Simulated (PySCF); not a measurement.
**CaH (SMILES [CaH]): UM06-2X/STO-3G**

What is the energy change on altering one bond length of CaH at UM06-2X/STO-3G? 

The calculation is run with PySCF 2.14.0.

10 further runs of the same task are left out: 10 set aside as unsound or not needed.

## Step 1: The structure to begin with

The species is CaH (2 atoms), meant as a doublet with charge 0. As SMILES, `[CaH]`. The coordinates come from a PBE0-D4/def2-TZVP relaxation.

Bond lengths: Ca1–H2 1.990 Å.

## Step 2: A single-point energy at UM06-2X/STO-3G

run.py

```python
from pyscf import gto, dft

mol = gto.M(
    atom='''
Ca     0.000000     0.000000     0.020040
H      0.000000     0.000000     2.009840
''',
    charge=0,
    spin=1,
    basis='sto-3g',
    verbose=4,
    max_memory=1860,
)

myscf = dft.UKS(mol)
myscf.xc = 'm06-2x'
myscf.grids.level = 5
myscf.conv_tol = 1e-10
myscf.kernel()
if not myscf.converged:
    myscf = myscf.newton().run(myscf.mo_coeff, myscf.mo_occ)

energy = myscf.e_tot
print(f'total energy: {energy:.8f} hartree')
```

Launch:

```bash
OMP_NUM_THREADS=1 python run.py
```

The log of the run:

```text
PySCF version 2.14.0

[INPUT] num. atoms = 2
[INPUT] num. electrons = 21
[INPUT] charge = 0
[INPUT] spin (= nelec alpha-beta = 2S) = 1
[INPUT] symmetry False subgroup None
[INPUT] Mole.unit = angstrom
[INPUT] Symbol           X                Y                Z      unit          X                Y                Z       unit  Magmom
[INPUT]  1 Ca     0.000000000000   0.000000000000   0.020040000000 AA    0.000000000000   0.000000000000   0.037870111536 Bohr   0.0
[INPUT]  2 H      0.000000000000   0.000000000000   2.009840000000 AA    0.000000000000   0.000000000000   3.798047154196 Bohr   0.0

nuclear repulsion = 5.31889849150669
number of shells = 8
number of NR pGTOs = 42
number of NR cGTOs = 14
basis = sto-3g
ecp = {}

[... 35 lines left out ...]
WARN: HOMO -0.0903246273545234 >= LUMO -0.090324627354526
[... 34 lines left out ...]
converged SCF energy = -671.26446137283  <S^2> = 0.75923577  2S+1 = 2.0092145
total energy: -671.26446137 hartree
```

Wall time 2.3 s (1 thread of Arm Neoverse V1, shared host); peak memory 0.18 GiB.

## Step 3: The distorted shape at the same level

job.py

```python
from pyscf import gto, dft

molecule = gto.M(
    atom='''
Ca     0.000000     0.000000    -4.474418
H      0.000000     0.000000     3.798047
''',
    basis='sto-3g',
    verbose=3,
    max_memory=1860,
    unit='bohr',
    spin=1,
)

mf = dft.UKS(molecule, xc='m06-2x')
mf.grids.level = 5
mf.conv_tol = 1e-10
mf.kernel()
if not mf.converged:
    mf = mf.newton().run(mf.mo_coeff, mf.mo_occ)

e_tot = mf.e_tot
print('E = %.10f Eh' % e_tot)
```

Launch:

```bash
OMP_NUM_THREADS=1 python job.py
```

The log of the run:

```text
WARN: HOMO -0.134564036182419 >= LUMO -0.134564036182416

converged SCF energy = -671.214624618425  <S^2> = 0.75044536  2S+1 = 2.0004453
E = -671.2146246184 Eh
```

It took 2.4 s on 1 thread of Arm Neoverse V1, shared host; peak memory 0.18 GiB.

## Step 4: Outcome

At UM06-2X/STO-3G:

| quantity | value |
| --- | --- |
| first shape: total energy | -671.26446 Eh |
| first shape: dipole moment | 1.36 D |
| first shape: HOMO energy (highest over α and β) | -3.24 eV |
| first shape: LUMO energy (lowest over α and β) | 0.16 eV |
| first shape: ⟨S²⟩ | 0.759 |
| distorted shape: total energy | -671.21462 Eh |
| distorted shape: dipole moment | 0.04 D |
| distorted shape: HOMO energy (highest over α and β) | -3.73 eV |
| distorted shape: LUMO energy (lowest over α and β) | 3.09 eV |
| distorted shape: ⟨S²⟩ | 0.750 |
| energy change with the Ca1–H2 bond stretched from 1.990 to 4.378 Å | 1.356 eV |

**Reading.** With the Ca1–H2 bond stretched from 1.990 to 4.378 Å the energy rises by 1.36 eV (131 kJ/mol). The first shape isn't relaxed at this level, so the change isn't measured from a minimum. The minimal basis adds a large error of its own.
